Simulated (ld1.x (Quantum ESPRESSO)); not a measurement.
**Terbium: generating and testing an ultrasoft potential**

Do these settings give a usable potential? It is generated, then checked for transferability, scattering, ghosts and hardness.

Method: ld1.x (Quantum ESPRESSO) 7.5, PBE, scalar-relativistic.

## 1. The design

Typed settings, in words:

```json
{"element": "terbium (Tb, Z = 65)", "type": "ultrasoft", "frozen core": "[Kr] 4d10", "valence charge": "19", "reference configuration": "4f9 5s2 5p6 5d0 6s2 6p0", "partial waves": "5s (bound): rcut 2.00, rcutus 2.50 bohr; 6s (bound): rcut 2.00, rcutus 2.50 bohr; 5p (bound): rcut 2.15, rcutus 2.30 bohr; 6p (bound, empty): rcut 2.15, rcutus 2.30 bohr; 5d (bound, empty): rcut 2.50, rcutus 2.80 bohr; 5d channel at 0.45 Ry: rcut 2.50, rcutus 2.80 bohr; 4f (bound): rcut 0.95, rcutus 1.20 bohr; 4f channel at 4.5 Ry: rcut 0.95, rcutus 1.20 bohr", "local potential": "all-electron potential smoothed inside 1.70 bohr (lloc = -1)", "core correction": "not asked for", "augmentation charge": "PSQ, radius 0.90 bohr"}
```

The outer shells as boxes (Hund's rule for the drawing; the calculation is spin-unpolarised):

```
[Kr] core
4d [↑↓][↑↓][↑↓][↑↓][↑↓]
4f [↑↓][↑↓][↑ ][↑ ][↑ ][↑ ][↑ ]
5s [↑↓]
5p [↑↓][↑↓][↑↓]
5d [  ][  ][  ][  ][  ]
6s [↑↓]
6p [  ][  ][  ]
```

## 2. Generating the potential

Tb.in reads:

```
 &input
   title='Tb', zed=65., rel=1, dft='PBE', iswitch=3,
   config='[Xe] 4f9 5d0 6s2 6p0',
   nld=4, rlderiv=3.05, eminld=-5.0, emaxld=5.0, deld=0.02
 /
 &inputp
   pseudotype=3, tm=.true., lloc=-1, rcloc=1.70,
   nlcc=.false.,
   which_augfun='PSQ', rmatch_augfun=0.90,
   file_pseudopw='Tb.UPF', file_wfcaegen='ae.wfc', file_wfcncgen='nc.wfc', file_beta='beta', file_chi='chi', file_wfcusgen='us.wfc'
 /
8
5S  1  0   2.00   0.00  2.00  2.50  0.0
6S  2  0   2.00   0.00  2.00  2.50  0.0
5P  2  1   6.00   0.00  2.15  2.30  0.0
6P  3  1   0.00   0.00  2.15  2.30  0.0
5D  3  2   0.00   0.00  2.50  2.80  0.0
5D  3  2   0.00   0.45  2.50  2.80  0.0
4F  4  3   9.00   0.00  0.95  1.20  0.0
4F  4  3   0.00   4.50  0.95  1.20  0.0
 &test
   configts(1)='4f9 5s2 5p6 5d0 6s2 6p0'
 /
```

Command:

```bash
$ ld1.x < Tb.in > Tb.out
```

The output, Tb.out (without the banner and most projector matrices):

```text
     Program LD1 v.7.5
     --------------------------- All-electron run ----------------------------

     Tb
     scalar relativistic calculation

     atomic number is 65.00
     dft =PBE   lsd =0 sic =0 latt =0  beta=0.20 tr2=1.0E-14
     Exchange-correlation= PBE
                           (   1   4   3   4   0   0   0)
     mesh =1263 r(mesh) =  99.54529 a.u. xmin = -7.00 dx = 0.01250
     1 Ry =  13.60569312 eV, c = 137.03599908

     n l     nl                  e(Ry)          e(Ha)          e(eV)
     1 0     1S 1( 2.00)     -3811.8057     -1905.9029    -51862.2592
     2 0     2S 1( 2.00)      -631.8709      -315.9354     -8597.0414
     2 1     2P 1( 6.00)      -561.4285      -280.7143     -7638.6239
     3 0     3S 1( 2.00)      -140.1452       -70.0726     -1906.7726
     3 1     3P 1( 6.00)      -118.4253       -59.2126     -1611.2582
     4 0     4S 1( 2.00)       -27.7556       -13.8778      -377.6348
     4 1     4P 1( 6.00)       -20.6065       -10.3033      -280.3658
     3 2     3D 1(10.00)       -90.1443       -45.0722     -1226.4764
     5 0     5S 1( 2.00)        -3.4900        -1.7450       -47.4834
     5 1     5P 1( 6.00)        -1.8249        -0.9125       -24.8292
     4 2     4D 1(10.00)       -10.7983        -5.3992      -146.9188
     4 3     4F 1( 9.00)        -0.2226        -0.1113        -3.0293
     5 2     5D 1( 0.00)        -0.0956        -0.0478        -1.3001
     6 0     6S 1( 2.00)        -0.2723        -0.1361        -3.7045
     6 1     6P 1( 0.00)        -0.0861        -0.0431        -1.1719

     final scf error:  9.3E-15 reached in  29 iterations

     Etot =  -23417.890058 Ry,  -11708.945029 Ha, -318616.625721 eV

     Ekin =   25206.987023 Ry,   12603.493512 Ha,  342958.529995 eV
     Encl =  -57232.422066 Ry,  -28616.211033 Ha, -778686.771319 eV
     Eh   =    9119.289929 Ry,    4559.644965 Ha,  124074.260275 eV
     Exc  =    -511.744945 Ry,    -255.872472 Ha,   -6962.644673 eV

     normalization and overlap integrals

     s(1S/1S) =  1.000000  <r> =   0.0215  <r2> =    0.0006  r(max) =   0.0136
     s(2S/2S) =  1.000000  <r> =   0.0915  <r2> =    0.0099  r(max) =   0.0772
     s(2P/2P) =  1.000000  <r> =   0.0809  <r2> =    0.0080  r(max) =   0.0632
     s(3S/3S) =  1.000000  <r> =   0.2393  <r2> =    0.0655  r(max) =   0.2205
     s(3P/3P) =  1.000000  <r> =   0.2381  <r2> =    0.0657  r(max) =   0.2150
     s(4S/4S) =  1.000000  <r> =   0.5414  <r2> =    0.3309  r(max) =   0.5031
     s(4P/4P) =  1.000000  <r> =   0.5736  <r2> =    0.3743  r(max) =   0.5289
     s(3D/3D) =  1.000000  <r> =   0.2165  <r2> =    0.0551  r(max) =   0.1761
     s(5S/5S) =  1.000000  <r> =   1.3267  <r2> =    1.9829  r(max) =   1.1772
     s(5P/5P) =  1.000000  <r> =   1.5733  <r2> =    2.8232  r(max) =   1.3507
     s(4D/4D) =  1.000000  <r> =   0.6238  <r2> =    0.4517  r(max) =   0.5491
     s(4F/4F) =  1.000000  <r> =   0.9101  <r2> =    1.1651  r(max) =   0.5561
     s(5D/5D) =  1.000000  <r> =   3.4626  <r2> =   15.4701  r(max) =   2.1183
     s(6S/6S) =  1.000000  <r> =   4.1636  <r2> =   19.7612  r(max) =   3.5364
     s(6P/6P) =  1.000000  <r> =   5.9742  <r2> =   41.2636  r(max) =   4.8337

     ------------------------ End of All-electron run ------------------------

     --------------------- Generating US pseudopotential ---------------------

      Generating local potential from pseudized AE potential:
      Matching radius rcloc =   1.7000

      Local pseudo, rcloc= 1.691 Estimated cut-off energy=     8.75 Ry
      Wfc-us  5S rcutus= 2.523  Estimated cut-off energy=     9.01 Ry
      Wfc-us  6S rcutus= 2.523  Estimated cut-off energy=    18.36 Ry
      Wfc-us  5P rcutus= 2.283  Estimated cut-off energy=    16.10 Ry
      Wfc-us  6P rcutus= 2.283  Estimated cut-off energy=    28.66 Ry
      Wfc-us  5D rcutus= 2.789  Estimated cut-off energy=    14.49 Ry
      Wfc-us  5D rcutus= 2.789  Estimated cut-off energy=    16.91 Ry
      Wfc-us  4F rcutus= 1.192  Estimated cut-off energy=   111.07 Ry
      Wfc-us  4F rcutus= 1.192  Estimated cut-off energy=   191.03 Ry

     Q pseudized with Bessel functions
     Expected ecutrho=     707.7955 due to l1=  3   l2=  3

     ------------------- End of pseudopotential generation -------------------

     [... the all-electron block is printed once more ...]


     Computing logarithmic derivative in   3.06296
     Computing logarithmic derivative in   3.06296
     Computing the partial wave expansion
     R is outside the sphere for l=    0 j= 0.00
     R is outside the sphere for l=    0 j= 0.00
     R is outside the sphere for l=    1 j= 0.00
     R is outside the sphere for l=    1 j= 0.00
     R is outside the sphere for l=    2 j= 0.00
     R is outside the sphere for l=    2 j= 0.00
     R is outside the sphere for l=    3 j= 0.00
     R is outside the sphere for l=    3 j= 0.00

     ---------------------- Testing the pseudopotential ----------------------

     Tb
     scalar relativistic calculation

     atomic number is 65.00   valence charge is 19.00
     dft =PBE   lsd =0 sic =0 latt =0  beta=0.20 tr2=1.0E-14
     mesh =1263 r(mesh) =  99.54529 xmin = -7.00 dx = 0.01250

     n l     nl             e AE (Ry)        e PS (Ry)    De AE-PS (Ry)
     4 3     4F   1( 9.00)       -0.22265       -0.22262       -0.00003
     1 0     5S   1( 2.00)       -3.48997       -3.48994       -0.00003
     2 1     5P   1( 6.00)       -1.82491       -1.82489       -0.00002
     3 2     5D   1( 0.00)       -0.09556       -0.09555       -0.00001
     2 0     6S   1( 2.00)       -0.27228       -0.27227       -0.00000
     3 1     6P   1( 0.00)       -0.08613       -0.08613       -0.00000

     eps = 9.9E-16  iter = 11

     Etot =  -23417.890058 Ry,  -11708.945029 Ha, -318616.625721 eV
     Etotps =  -258.044803 Ry,    -129.022402 Ha,   -3510.878407 eV

     Ekin =     100.629643 Ry,      50.314822 Ha,    1369.136044 eV
     Encl =    -608.420302 Ry,    -304.210151 Ha,   -8277.979916 eV
     Ehrt =     245.720859 Ry,     122.860430 Ha,    3343.202605 eV
     Ecxc =     -26.747380 Ry,     -13.373690 Ha,    -363.916638 eV
     Epseu=      30.772376 Ry,      15.386188 Ha,     418.679498 eV

     ---------------------- End of pseudopotential test ----------------------
```

Run time: 1.9 s. Hardware: 1 thread of Neoverse-V1, shared host. (Generation and the later configuration tests together.)

Partial waves on a coarse radial grid (AE all-electron, PS pseudo):

```csv
r (bohr),5d AE,5d PS
0.140,0.1370,0.0007
0.280,-0.0459,0.0058
0.420,-0.2009,0.0189
0.560,-0.1862,0.0427
0.700,-0.0767,0.0782
0.840,0.0582,0.1249
0.980,0.1844,0.1809
1.120,0.2900,0.2428
1.260,0.3728,0.3066
1.400,0.4348,0.3679
1.540,0.4789,0.4228
1.680,0.5087,0.4683
1.820,0.5273,0.5025
1.960,0.5372,0.5250
2.100,0.5406,0.5366
2.240,0.5393,0.5393
2.380,0.5345,0.5355
2.520,0.5271,0.5277
2.660,0.5180,0.5181
2.800,0.5078,0.5078
2.940,0.4968,0.4968
3.080,0.4853,0.4853
3.220,0.4736,0.4736
3.360,0.4617,0.4617
3.500,0.4496,0.4496
3.640,0.4375,0.4375
```

## 3. Configuration tests

Tb.test.in reads:

```
 &input
   title='Tb', zed=65., rel=1, dft='PBE', iswitch=2,
   config='[Xe] 4f9 5d0 6s2 6p0'
 /
 &test
   file_pseudo='Tb.UPF', nconf=8,
   configts(1)='4f9 5s2 5p6 5d0 6s2 6p0',
   configts(2)='4f9 5s2 5p6 5d0 6s1 6p0',
   configts(3)='4f9 5s2 5p6 5d0 6s0 6p0',
   configts(4)='4f8 5s2 5p6 5d0 6s0 6p0',
   configts(5)='4f8 5s2 5p6 5d1 6s2 6p0',
   configts(6)='4f9 5s2 5p6 5d0 6s0 6p2',
   configts(7)='4f9 5s2 5p6 5d0.5 6s1.5 6p0',
   configts(8)='4f9 5s2 5p6 5d0 6s1.5 6p0'
 /
```

Command:

```bash
$ ld1.x < Tb.test.in > Tb.test.out
```

Tb.test.out, the pseudopotential blocks:

```text
     ---------------------- Testing the pseudopotential ----------------------

     Tb
     scalar relativistic calculation

     atomic number is 65.00   valence charge is 19.00
     dft =PBE   lsd =0 sic =0 latt =0  beta=0.20 tr2=1.0E-14
     mesh =1263 r(mesh) =  99.54529 xmin = -7.00 dx = 0.01250

     n l     nl             e AE (Ry)        e PS (Ry)    De AE-PS (Ry)
     4 3     4F   1( 9.00)       -0.22265       -0.22262       -0.00003
     1 0     5S   1( 2.00)       -3.48997       -3.48994       -0.00003
     2 1     5P   1( 6.00)       -1.82491       -1.82489       -0.00002
     3 2     5D   1( 0.00)       -0.09556       -0.09555       -0.00001
     2 0     6S   1( 2.00)       -0.27228       -0.27227       -0.00000
     3 1     6P   1( 0.00)       -0.08613       -0.08613       -0.00000

     eps = 1.7E-15  iter = 11

     Etot =  -23417.890058 Ry,  -11708.945029 Ha, -318616.625721 eV
     Etotps =  -258.044803 Ry,    -129.022401 Ha,   -3510.878400 eV

     Ekin =     100.629644 Ry,      50.314822 Ha,    1369.136052 eV
     Encl =    -608.420302 Ry,    -304.210151 Ha,   -8277.979913 eV
     Ehrt =     245.720859 Ry,     122.860430 Ha,    3343.202602 eV
     Ecxc =     -26.747380 Ry,     -13.373690 Ha,    -363.916638 eV
     Epseu=      30.772375 Ry,      15.386188 Ha,     418.679497 eV

     ---------------------- End of pseudopotential test ----------------------

     ---------------------- Testing the pseudopotential ----------------------

     Tb
     [...]
     n l     nl             e AE (Ry)        e PS (Ry)    De AE-PS (Ry)
     4 3     4F   1( 9.00)       -0.68946       -0.68959        0.00014
     1 0     5S   1( 2.00)       -3.96157       -3.96093       -0.00064
     2 1     5P   1( 6.00)       -2.29533       -2.29481       -0.00051
     3 2     5D   1( 0.00)       -0.51132       -0.51109       -0.00023
     2 0     6S   1( 1.00)       -0.64230       -0.64218       -0.00012
     3 1     6P   1( 0.00)       -0.39677       -0.39668       -0.00009

     eps = 2.5E-15  iter = 12

     Etot =  -23417.437082 Ry,  -11708.718541 Ha, -318610.462666 eV
     Etotps =  -257.591697 Ry,    -128.795849 Ha,   -3504.713587 eV
     dEtot_ae =       0.452976 Ry
     dEtot_ps =       0.453105 Ry,   Delta E=      -0.000129 Ry

     [...]
     ---------------------- End of pseudopotential test ----------------------

     ---------------------- Testing the pseudopotential ----------------------

     Tb
     [...]
     n l     nl             e AE (Ry)        e PS (Ry)    De AE-PS (Ry)
     4 3     4F   1( 9.00)       -1.23653       -1.23722        0.00070
     1 0     5S   1( 2.00)       -4.51437       -4.51342       -0.00096
     2 1     5P   1( 6.00)       -2.84375       -2.84320       -0.00055
     3 2     5D   1( 0.00)       -0.99868       -0.99851       -0.00017
     2 0     6S   1( 0.00)       -1.05344       -1.05340       -0.00005
     3 1     6P   1( 0.00)       -0.73916       -0.73903       -0.00014

     eps = 6.3E-16  iter = 11

     Etot =  -23416.590081 Ry,  -11708.295041 Ha, -318598.938634 eV
     Etotps =  -256.744504 Ry,    -128.372252 Ha,   -3493.186932 eV
     dEtot_ae =       1.299977 Ry
     dEtot_ps =       1.300299 Ry,   Delta E=      -0.000322 Ry

     [...]
     ---------------------- End of pseudopotential test ----------------------
```

5 tests gave no usable energy difference (4f8 5s2 5p6 5d0 6s0 6p0; 4f8 5s2 5p6 5d1 6s2 6p0; 4f9 5s2 5p6 5d0 6s0 6p2; 4f9 5s2 5p6 5d0.5 6s1.5 6p0; others); the test run stopped with "negative rho".

Excitation and ionisation energies from 4f9 5s2 5p6 5d0 6s2 6p0, with the error of the potential.

| valence configuration | charge | ΔE all-electron (eV) | error AE − PS (meV) |
| --- | --- | --- | --- |
| 4f9 5s2 5p6 5d0 6s1 6p0 | +1 | 6.163 | -1.8 |
| 4f9 5s2 5p6 5d0 6s0 6p0 | +2 | 17.687 | -4.4 |

## 4. Does it scatter like the atom?

Taken from the files of the generation run. The phase is arctan(r·u′/u) with u = r·R, unwrapped, with energies in Ry. A pole is an energy at which the radial function vanishes at the test radius. The pseudo phase is shifted by a multiple of π to meet the all-electron one at the reference energy. Levels narrower than the energy grid can be missing from the poles. Left out: p, where the overlap operator is not positive , so their phases aren't trusted. The last column is the largest difference on the grid between −1 and +1 Ry.

| channel | radius (bohr) | reference (Ry) | poles AE | poles PS | window around the reference with phases within 0.05 rad (Ry) | largest difference near zero (rad) |
| --- | --- | --- | --- | --- | --- | --- |
| s | 3.06 | -0.27 | -3.46, 2.08 | -3.46, 1.96 | below 3.2 | 0.006 |
| d | 3.06 | -0.10 | 0.61 | 0.61, 4.96 | below 2.4 | 0.000 |
| f | 3.06 | -0.22 | -0.20, 3.25 | -0.20, 3.25 | the whole range | 0.000 |

Phases (rad) along the scan:

```
E (Ry)    s AE    s PS    d AE    d PS
 -5.00   1.408   1.408   1.423   1.423
 -4.48   1.393   1.393   1.414   1.414
 -3.96   1.367   1.367   1.404   1.404
 -3.44  -1.622  -1.622   1.391   1.391
 -2.92  -1.767  -1.767   1.375   1.374
 -2.40  -1.804  -1.804   1.352   1.352
 -1.88  -1.849  -1.850   1.319   1.319
 -1.36  -1.922  -1.923   1.264   1.264
 -0.84  -2.071  -2.071   1.142   1.142
 -0.32  -2.519  -2.519   0.565   0.565
  0.20  -3.813  -3.816  -1.297  -1.297
  0.72  -4.405  -4.410  -1.608  -1.608
  1.24  -4.586  -4.593  -1.742  -1.742
  1.76  -4.675  -4.686  -1.892  -1.895
  2.28  -4.733  -4.750  -2.241  -2.273
  2.80  -4.782  -4.812  -3.526  -3.676
  3.32  -4.832  -4.895  -4.312  -4.373
  3.84  -4.897  -5.067  -4.517  -4.558
  4.36  -5.007  -5.883  -4.609  -4.646
  4.88  -5.280  -7.382  -4.664  -4.705
```

## 5. Cutoff and ghost test in a Bessel basis

This step uses the generator's waves and projectors in a separate script. Basis: spherical Bessel functions vanishing at 20 bohr, q² up to the cutoff; potential fixed at the reference.

No cutoffs are read. The overlap operator is not positive in p (lowest eigenvalue -0.005), so the test is not defined there. The ghost test is not conclusive.

## 6. Summary of results

| quantity | value |
| --- | --- |
| cutoffs | not determined |
| bound ghosts | not determined |
| largest test error (AE − PS) | -4.4 meV, for 4f9 5s2 5p6 5d0 6s0 6p0 (5 tests unsolved) |
| largest phase difference near zero energy, channels read | 0.006 rad |
| lowest eigenvalue of the overlap (Bessel basis) | -0.005 (p) |
| density cutoff estimated by the generator | 708 Ry |

The overlap operator is not positive definite in p, so a plane-wave run would break down once the basis is large enough. By total energies transferability is very good where solved: the largest error is 4.4 meV on 17.7 eV, for 4f9 5s2 5p6 5d0 6s0 6p0. The test run broke off, so later configurations gave nothing; the verdict rests on few tests. No cutoffs are read. Ghosts could not be judged. Near zero energy the phases of the channels with partial waves that could be evaluated agree within 0.006 rad.
